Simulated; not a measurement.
**BGaH₅N with the probe Na+: a probe moved round a molecule**

Aim: map the energy of BGaH₅N (SMILES [BH2][GaH][NH2]) with the probe Na+ over two coordinates, and find its wells, ridges and stiffness.

The runs use an electronic-structure code; RKS BHLYP-D4/def2-SVP.

## 1. The starting structure

SMILES `[BH2][GaH][NH2]`, 8 atoms, charge 0, spin multiplicity 1.

Atoms are counted from 1 here; the program's logs count them from 0.

Bond lengths: B1–Ga2 2.076 Å, B1–H4 1.219 Å, B1–H5 1.219 Å, Ga2–N3 1.831 Å, Ga2–H6 1.584 Å, N3–H7 1.022 Å, N3–H8 1.021 Å. Angles: Ga2–B1–H4 122.3°, Ga2–B1–H5 122.0°, H4–B1–H5 115.7°, B1–Ga2–N3 122.1°, B1–Ga2–H6 126.3°, N3–Ga2–H6 111.6°, Ga2–N3–H7 123.2°, Ga2–N3–H8 125.4°, H7–N3–H8 111.4°.

As a file:

```mol
BGaH5N
  3D, bonds by distance, orders not assigned

  8  7  0  0  0  0  0  0  0  0999 V2000
   -0.7763    0.8866   -1.3327 B   0  0
   -0.2809    0.1942    0.5605 Ga  0  0
    1.0210   -1.0661    0.8265 N   0  0
   -1.6207    0.3428   -2.0240 H   0  0
   -0.2778    1.8956   -1.8020 H   0  0
   -0.9424    0.6473    1.9270 H   0  0
    1.2901   -1.4053    1.7518 H   0  0
    1.5870   -1.4951    0.0929 H   0  0
  1  2  8  0
  1  4  8  0
  1  5  8  0
  2  3  8  0
  2  6  8  0
  3  7  8  0
  3  8  8  0
M  END
```

This geometry comes from a loose relaxation at PBE in a small basis, which is not shown.

## 2. Geometry optimisation

The input, input.yaml:

```yaml
crystal:
  periodic: [false, false, false]
  atoms:
    - { symbol: B, position_ang: [-0.776345, 0.886558, -1.332731] }
    - { symbol: Ga, position_ang: [-0.280886, 0.194212, 0.560476] }
    - { symbol: "N", position_ang: [1.02104, -1.066051, 0.82652] }
    - { symbol: H, position_ang: [-1.620655, 0.34279, -2.024026] }
    - { symbol: H, position_ang: [-0.277843, 1.895613, -1.801964] }
    - { symbol: H, position_ang: [-0.942405, 0.647261, 1.927034] }
    - { symbol: H, position_ang: [1.290132, -1.405287, 1.751825] }
    - { symbol: H, position_ang: [1.586952, -1.495105, 0.092856] }
basis:
  gaussian: { orbitals: def2-SVP }
hamiltonian:
  xc: { name: BHLYP }
  dispersion: d4
output:
  forces: true
relax:
  f_tol: 0.003
  max_steps: 120
```

On the command line:

```sh
> dft run input.yaml --threads 1 --pin off --max-ram 2560MiB --backend cpu --events-out ev --progress --plain --runs-dir out
```

Output:

```text
Warning: RAYON_NUM_THREADS=1 ignored (pool sized by the plan → 1); use --threads N
The last accepted step is kept in <dir> (removed where the run ends without a failure and the disk answers)
Engine: dft, aarch64-unknown-linux-gnu
Functional definition: BHLYP
  parameter a = 0.5
  exchange = (1 - a)*b88_x + a*exact_x
  correlation = lyp_c
935 factors; integrals over basis functions are off by at most 2.8e-4 eV
mean field evaluation 1: about -54609.7157 eV, gradient 4.8e1 eV
mean field evaluation 2: about -54604.9297 eV, gradient 6.4e1 eV
mean field evaluation 4: about -54614.4335 eV, gradient 1.2e0 eV
mean field evaluation 8: about -54614.4594 eV, gradient 2.6e-2 eV
mean field evaluation 16: about -54614.4594 eV, gradient 2.2e-5 eV
mean field -54614.45943640 eV, -2007.0443652776 hartree, gradient 2.2e-5 eV, S^2 0.000000; 0 other end points of the search recorded, 0 dependent functions left out
the calculation of the forces begins
reference -54614.45960974 eV, -2007.0443716478 hartree; 24, 24 occupied and 61, 61 virtual orbitals, 935 factors
relax step   1: F+E_penalty+E_count = -54614.62130102 eV  Δ(F+E_penalty+E_count) = +0.000e0 eV  max|allowed force component| = 6.751e-1 eV/Å  Δτ_max = 0.0000 Å  (26 SCF iters, accepted)
these checks for a lower state are left out or cut short: starts, cluster_reference, orbital_swaps, neighbouring_geometries, increment
935 factors; integrals over basis functions are off by at most 2.8e-4 eV
mean field -54614.48372428 eV, -2007.0452578406 hartree, gradient 6.1e-6 eV, S^2 0.000000; 0 other end points of the search recorded, 0 dependent functions left out
the calculation of the forces begins
reference -54614.48389655 eV, -2007.0452641716 hartree; 24, 24 occupied and 61, 61 virtual orbitals, 935 factors
relax step   2: F+E_penalty+E_count = -54614.64605881 eV  Δ(F+E_penalty+E_count) = -2.476e-2 eV  max|allowed force component| = 1.924e-1 eV/Å  Δτ_max = 0.0248 Å  (33 SCF iters, accepted)
these checks for a lower state are left out or cut short: starts, cluster_reference, orbital_swaps, neighbouring_geometries, increment
935 factors; integrals over basis functions are off by at most 2.8e-4 eV
mean field -54614.48464427 eV, -2007.0452916498 hartree, gradient 5.4e-6 eV, S^2 0.000000; 0 other end points of the search recorded, 0 dependent functions left out
the calculation of the forces begins
reference -54614.48481615 eV, -2007.0452979662 hartree; 24, 24 occupied and 61, 61 virtual orbitals, 935 factors
relax step   3: F+E_penalty+E_count = -54614.64736092 eV  Δ(F+E_penalty+E_count) = -1.302e-3 eV  max|allowed force component| = 8.657e-2 eV/Å  Δτ_max = 0.0218 Å  (32 SCF iters, accepted)
these checks for a lower state are left out or cut short: starts, cluster_reference, orbital_swaps, neighbouring_geometries, increment
935 factors; integrals over basis functions are off by at most 2.8e-4 eV
mean field evaluation 32: about -54614.4617 eV, gradient 5.9e-1 eV
mean field -54614.48576733 eV, -2007.0453329215 hartree, gradient 2.3e-5 eV, S^2 0.000000; 0 other end points of the search recorded, 0 dependent functions left out
the calculation of the forces begins
reference -54614.48593927 eV, -2007.0453392401 hartree; 24, 24 occupied and 61, 61 virtual orbitals, 935 factors
relax step   4: F+E_penalty+E_count = -54614.64835828 eV  Δ(F+E_penalty+E_count) = -9.974e-4 eV  max|allowed force component| = 1.296e-2 eV/Å  Δτ_max = 0.0112 Å  (26 SCF iters, accepted)
these checks for a lower state are left out or cut short: starts, cluster_reference, orbital_swaps, neighbouring_geometries, increment
935 factors; integrals over basis functions are off by at most 2.8e-4 eV
mean field -54614.48578618 eV, -2007.0453336142 hartree, gradient 1.6e-5 eV, S^2 0.000000; 0 other end points of the search recorded, 0 dependent functions left out
the calculation of the forces begins
reference -54614.48595815 eV, -2007.0453399338 hartree; 24, 24 occupied and 61, 61 virtual orbitals, 935 factors
relax step   5: F+E_penalty+E_count = -54614.64841510 eV  Δ(F+E_penalty+E_count) = -5.682e-5 eV  max|allowed force component| = 5.310e-3 eV/Å  Δτ_max = 0.0106 Å  (25 SCF iters, accepted)
these checks for a lower state are left out or cut short: starts, cluster_reference, orbital_swaps, neighbouring_geometries, increment
935 factors; integrals over basis functions are off by at most 2.8e-4 eV
mean field -54614.48585627 eV, -2007.0453361899 hartree, gradient 1.1e-5 eV, S^2 0.000000; 0 other end points of the search recorded, 0 dependent functions left out
the calculation of the forces begins
reference -54614.48602824 eV, -2007.0453425094 hartree; 24, 24 occupied and 61, 61 virtual orbitals, 935 factors
relax step   6: F+E_penalty+E_count = -54614.64846805 eV  Δ(F+E_penalty+E_count) = -5.295e-5 eV  max|allowed force component| = 3.235e-3 eV/Å  Δτ_max = 0.0113 Å  (25 SCF iters, accepted)
these checks for a lower state are left out or cut short: starts, cluster_reference, orbital_swaps, neighbouring_geometries, increment
935 factors; integrals over basis functions are off by at most 2.8e-4 eV
mean field -54614.48586879 eV, -2007.0453366501 hartree, gradient 8.2e-6 eV, S^2 0.000000; 0 other end points of the search recorded, 0 dependent functions left out
the calculation of the forces begins
reference -54614.48604075 eV, -2007.0453429694 hartree; 24, 24 occupied and 61, 61 virtual orbitals, 935 factors
relax step   7: F+E_penalty+E_count = -54614.64847307 eV  Δ(F+E_penalty+E_count) = -5.013e-6 eV  max|allowed force component| = 9.791e-3 eV/Å  Δτ_max = 0.0099 Å  (24 SCF iters, accepted)
these checks for a lower state are left out or cut short: starts, cluster_reference, orbital_swaps, neighbouring_geometries, increment
935 factors; integrals over basis functions are off by at most 2.8e-4 eV
mean field -54614.48587618 eV, -2007.0453369214 hartree, gradient 5.7e-5 eV, S^2 0.000000; 0 other end points of the search recorded, 0 dependent functions left out
the calculation of the forces begins
reference -54614.48604814 eV, -2007.0453432409 hartree; 24, 24 occupied and 61, 61 virtual orbitals, 935 factors
relax step   8: F+E_penalty+E_count = -54614.64848157 eV  Δ(F+E_penalty+E_count) = -8.503e-6 eV  max|allowed force component| = 1.130e-3 eV/Å  Δτ_max = 0.0020 Å  (21 SCF iters, accepted)
935 factors; integrals over basis functions are off by at most 2.8e-4 eV
mean field evaluation 64: about -54614.3894 eV, gradient 5.0e0 eV
mean field -54614.48587618 eV, -2007.0453369214 hartree, gradient 5.7e-5 eV, S^2 0.000000; 1 other end points of the search recorded, 0 dependent functions left out
the calculation of the forces begins
reference -54614.48604814 eV, -2007.0453432409 hartree; 24, 24 occupied and 61, 61 virtual orbitals, 935 factors
Total energy: -54614.64865353 eV, -2007.0513188788 hartree
Atom 0 at    -0.774388     0.882619    -1.325171 Å, force     0.001130     0.000737    -0.000098 eV/Å
Atom 1 at    -0.283354     0.187428     0.580077 Å, force     0.000194    -0.000878    -0.000332 eV/Å
Atom 2 at     1.023830    -1.048285     0.820609 Å, force    -0.000787     0.000597     0.000284 eV/Å
Atom 3 at    -1.620540     0.359871    -1.997852 Å, force    -0.000726    -0.000423    -0.000161 eV/Å
Atom 4 at    -0.248393     1.847877    -1.808362 Å, force    -0.000304    -0.000190     0.000332 eV/Å
Atom 5 at    -0.961890     0.642256     1.919457 Å, force     0.000047     0.000363     0.000149 eV/Å
Atom 6 at     1.289682    -1.407915     1.721747 Å, force     0.000093    -0.000262    -0.000131 eV/Å
Atom 7 at     1.575042    -1.463860     0.089486 Å, force     0.000352     0.000054    -0.000044 eV/Å
Dipole moment:     0.150946    -0.128186    -0.086524 e Å
```

Run time: 51 s. Hardware: 1 thread of Arm Neoverse N1, shared host; peak memory 0.17 GiB.

Relaxation path:

| step | energy from step 1 (eV) | largest force component (eV/Å) |
| --- | --- | --- |
| 1 | 0.0000 | 0.6751 |
| 2 | -0.0248 | 0.1924 |
| 3 | -0.0261 | 0.0866 |
| 4 | -0.0271 | 0.0130 |
| 5 | -0.0271 | 0.0053 |
| 6 | -0.0272 | 0.0032 |
| 7 | -0.0272 | 0.0098 |
| 8 | -0.0272 | 0.0011 |

Bonds that changed most:

| bond | before (Å) | after (Å) | change (Å) |
| --- | --- | --- | --- |
| B1–H5 | 1.219 | 1.201 | -0.019 |
| B1–H4 | 1.219 | 1.201 | -0.018 |
| Ga2–N3 | 1.831 | 1.815 | -0.017 |
| N3–H7 | 1.022 | 1.006 | -0.016 |
| Ga2–H6 | 1.584 | 1.569 | -0.016 |
| N3–H8 | 1.021 | 1.006 | -0.016 |
| B1–Ga2 | 2.076 | 2.087 | +0.011 |

## 3. Plan of the scan

The probe is moved over the molecule's main plane (x and y are the axes of that plane, centred on the molecule).

The axes are (1) x of the probe's Na atom: 11 values from −5.55 Å; (2) y of the probe's Na atom: 11 values from −5.55 Å.

Nothing else is relaxed (molecule and probe rigid). Energies count from molecule and probe far apart, each relaxed in its own basis (no counterpoise correction). Points are written as (first, second).

The probe Na+ moves over a plane: the molecule's main plane. The molecule is turned into the frame of its main axes, as the inputs below show.

Of the runs on the grid, 2 are shown in the steps below; the others differ only in the two coordinates.

## 4. The run at (−1.11 Å, 4.44 Å)

The input, input.yaml:

```yaml
crystal:
  periodic: [false, false, false]
  atoms:
    - { symbol: B, position_ang: [1.75819, -0.284173, 0.0] }
    - { symbol: Ga, position_ang: [-0.116064, 0.633184, 0.0] }
    - { symbol: "N", position_ang: [-1.642126, -0.349012, 0.0] }
    - { symbol: H, position_ang: [2.338435, -0.552528, -1.016386] }
    - { symbol: H, position_ang: [2.338194, -0.552642, 1.016557] }
    - { symbol: H, position_ang: [-0.373679, 2.180716, -0.000174] }
    - { symbol: H, position_ang: [-2.563314, 0.055306, 0.000116] }
    - { symbol: H, position_ang: [-1.689086, -1.353438, -0.000345] }
    - { symbol: Na, position_ang: [-1.11, 4.44, 0.0] }
total_charge: 1
basis:
  gaussian: { orbitals: def2-SVP }
hamiltonian:
  xc: { name: BHLYP }
  dispersion: d4
output:
  forces: true
```

On the command line:

```sh
> dft run input.yaml --threads 1 --pin off --max-ram 2560MiB --backend cpu --events-out ev --progress --plain --runs-dir out
```

Output, cut to the lines that bear on the results:

```text
Warning: RAYON_NUM_THREADS=1 ignored (pool sized by the plan → 1); use --threads N
[...]
[... 1 set-up line as earlier in the session ...]
[...]
1004 factors; integrals over basis functions are off by at most 1.4e-3 eV
[...]
mean field -59023.87493124 eV, -2169.0873959036 hartree, gradient 7.7e-5 eV, S^2 0.000000; 0 other end points of the search recorded, 0 dependent functions left out
[...]
reference -59023.87514408 eV, -2169.0874037256 hartree; 29, 29 occupied and 71, 71 virtual orbitals, 1004 factors
Total energy: -59024.15946083 eV, -2169.0978521733 hartree
Atom 0 at     1.758190    -0.284173     0.000000 Å, force     0.347987     0.162504     0.001363 eV/Å
Atom 1 at    -0.116064     0.633184     0.000000 Å, force     0.044258    -1.222194    -0.000514 eV/Å
Atom 2 at    -1.642126    -0.349012     0.000000 Å, force     0.116615     0.668278    -0.000053 eV/Å
Atom 3 at     2.338435    -0.552528    -1.016386 Å, force    -0.163796     0.014315     0.026578 eV/Å
Atom 4 at     2.338194    -0.552642     1.016557 Å, force    -0.164204     0.014544    -0.027763 eV/Å
Atom 5 at    -0.373679     2.180716    -0.000174 Å, force    -0.204188     0.597611     0.000273 eV/Å
Atom 6 at    -2.563314     0.055306     0.000116 Å, force    -0.071081    -0.113182    -0.000104 eV/Å
Atom 7 at    -1.689086    -1.353438    -0.000345 Å, force     0.071057    -0.048809     0.000240 eV/Å
Atom 8 at    -1.110000     4.440000     0.000000 Å, force     0.023351    -0.073066    -0.000021 eV/Å
Dipole moment:    -0.728651     2.628261    -0.000009 e Å
```

Wall time 8.4 s (1 thread of Arm Neoverse N1, shared host); peak memory 0.2 GiB.

That is −77 kJ/mol from the zero.

## 5. The run at (4.44 Å, −4.44 Å)

input.yaml: that of step 4 with these lines changed.

```diff
@@ -11,3 +11,3 @@
     - { symbol: H, position_ang: [-1.689086, -1.353438, -0.000345] }
-    - { symbol: Na, position_ang: [-1.11, 4.44, 0.0] }
+    - { symbol: Na, position_ang: [4.44, -4.44, 0.0] }
 total_charge: 1
```

On the command line:

```sh
> dft run input.yaml --threads 1 --pin off --max-ram 2560MiB --backend cpu --events-out ev --progress --plain --runs-dir out
```

Output, cut to the lines that bear on the results:

```text
Warning: RAYON_NUM_THREADS=1 ignored (pool sized by the plan → 1); use --threads N
[...]
[... 1 set-up line as earlier in the session ...]
[...]
1005 factors; integrals over basis functions are off by at most 1.4e-3 eV
[...]
mean field -59023.25944301 eV, -2169.0647771285 hartree, gradient 5.5e-5 eV, S^2 0.000000; 0 other end points of the search recorded, 0 dependent functions left out
[...]
reference -59023.25968136 eV, -2169.0647858876 hartree; 29, 29 occupied and 71, 71 virtual orbitals, 1005 factors
Total energy: -59023.44837612 eV, -2169.0717202923 hartree
Atom 0 at     1.758190    -0.284173     0.000000 Å, force    -0.043080     0.059515     0.001281 eV/Å
Atom 1 at    -0.116064     0.633184     0.000000 Å, force    -0.306768     0.198434    -0.000552 eV/Å
Atom 2 at    -1.642126    -0.349012     0.000000 Å, force     0.237919    -0.092188    -0.000064 eV/Å
Atom 3 at     2.338435    -0.552528    -1.016386 Å, force     0.046795    -0.098960    -0.081641 eV/Å
Atom 4 at     2.338194    -0.552642     1.016557 Å, force     0.046373    -0.098744     0.080515 eV/Å
Atom 5 at    -0.373679     2.180716    -0.000174 Å, force     0.106615    -0.105049     0.000321 eV/Å
Atom 6 at    -2.563314     0.055306     0.000116 Å, force    -0.005429     0.035532    -0.000129 eV/Å
Atom 7 at    -1.689086    -1.353438    -0.000345 Å, force    -0.059549     0.011664     0.000260 eV/Å
Atom 8 at     4.440000    -4.440000     0.000000 Å, force    -0.022876     0.089796     0.000009 eV/Å
Dipole moment:     3.454316    -3.927022    -0.000033 e Å
```

Run time: 8 s. Hardware: 1 thread of Arm Neoverse N1, shared host; peak memory 0.2 GiB.

On the map this point reads −8 kJ/mol.

## 6. The map

93 points were computed, and 28 have no value (skipped by design, atoms too close, or no result). Energies in kJ/mol, from molecule and probe far apart, each relaxed in its own basis (no counterpoise correction):

```
y of the probe's Na atom (Å) ↓, x of the probe's Na atom (Å) →  −5.55  −4.44  −3.33  −2.22  −1.11  0.00  1.11  2.22  3.33  4.44  5.55
                                                          5.55     −5     −9    −16    −27    −37   −38   −29   −18   −10    −6    −4
                                                          4.44     −6    −13    −29    −55    −77   −74   −61   −34   −16    −8    −4
                                                          3.33     −6    −17    −45    −69      –     –   −51   −51   −24   −11    −6
                                                          2.22     −6    −21    −39    −34      –     –     –   −19   −24   −20   −10
                                                          1.11     −6    −11      –      –      –     –     –     –    19   −36   −20
                                                          0.00     −7     −5      –      –      –     –     –     –     –   −45   −31
                                                         −1.11     −6    −17      –      –      –     –     –     –     –   −55   −33
                                                         −2.22     −2    −18     −9      –      –     4    39     –   −39   −51   −24
                                                         −3.33      3     −3    −11      1      2   −17   −18   −27   −33   −24   −13
                                                         −4.44      5      4      3      2      1     0    −3    −7   −10    −8    −6
                                                         −5.55      5      5      6      6      6     5     3     0    −2    −2    −2
```

The largest force on an atom (eV/Å) at each point:

| y of the probe's Na atom (Å) ↓, x of the probe's Na atom (Å) → | −5.55 | −4.44 | −3.33 | −2.22 | −1.11 | 0.00 | 1.11 | 2.22 | 3.33 | 4.44 | 5.55 |
| --- | --- | --- | --- | --- | --- | --- | --- | --- | --- | --- | --- |
| 5.55 | 0.26 | 0.33 | 0.44 | 0.58 | 0.72 | 0.76 | 0.67 | 0.52 | 0.40 | 0.32 | 0.26 |
| 4.44 | 0.31 | 0.40 | 0.57 | 0.87 | 1.22 | 1.40 | 1.06 | 0.72 | 0.50 | 0.39 | 0.31 |
| 3.33 | 0.37 | 0.48 | 0.72 | 1.28 | – | – | 1.66 | 1.07 | 0.59 | 0.46 | 0.37 |
| 2.22 | 0.47 | 0.65 | 1.09 | 2.35 | – | – | – | 1.55 | 1.06 | 0.58 | 0.45 |
| 1.11 | 0.60 | 1.02 | – | – | – | – | – | – | 2.54 | 0.75 | 0.54 |
| 0.00 | 0.76 | 1.43 | – | – | – | – | – | – | – | 0.90 | 0.61 |
| −1.11 | 0.90 | 1.68 | – | – | – | – | – | – | – | 0.88 | 0.60 |
| −2.22 | 0.81 | 1.42 | 1.97 | – | – | 1.40 | 2.69 | – | 0.91 | 0.71 | 0.51 |
| −3.33 | 0.60 | 0.89 | 1.14 | 1.12 | 0.98 | 0.60 | 0.56 | 0.63 | 0.62 | 0.52 | 0.40 |
| −4.44 | 0.43 | 0.53 | 0.60 | 0.58 | 0.51 | 0.40 | 0.38 | 0.41 | 0.41 | 0.37 | 0.31 |
| −5.55 | 0.31 | 0.35 | 0.37 | 0.38 | 0.34 | 0.30 | 0.29 | 0.29 | 0.28 | 0.26 | 0.23 |

## 7. What came out

| quantity | value |
| --- | --- |
| lowest point | (−1.11 Å, 4.44 Å) [nearest 1 H at 2.38 Å], −77 kJ/mol |
| highest computed point (blank points may lie higher) | (1.11 Å, −2.22 Å), 116 kJ/mol above the lowest |
| largest force on an atom (eV/Å) | 0.23 at (5.55 Å, −5.55 Å) to 2.69 at (1.11 Å, −2.22 Å); 1.22 at the lowest point |
| time for the whole task | 15 min on 1 thread, shared host |

In words: The lowest computed point is at (−1.11 Å, 4.44 Å) [nearest 1 H at 2.38 Å], −77 kJ/mol from molecule and probe far apart, each relaxed in its own basis (no counterpoise correction). The grid is coarse, so the true minimum lies between grid points and may sit elsewhere than the lowest one. The highest computed point, (1.11 Å, −2.22 Å) [nearest 1 B at 2.04 Å], lies 116 kJ/mol above the lowest. Between some neighbouring points the energy changes steeply; a change of electronic state there was not ruled out. Without a counterpoise correction the wells come out somewhat too deep.
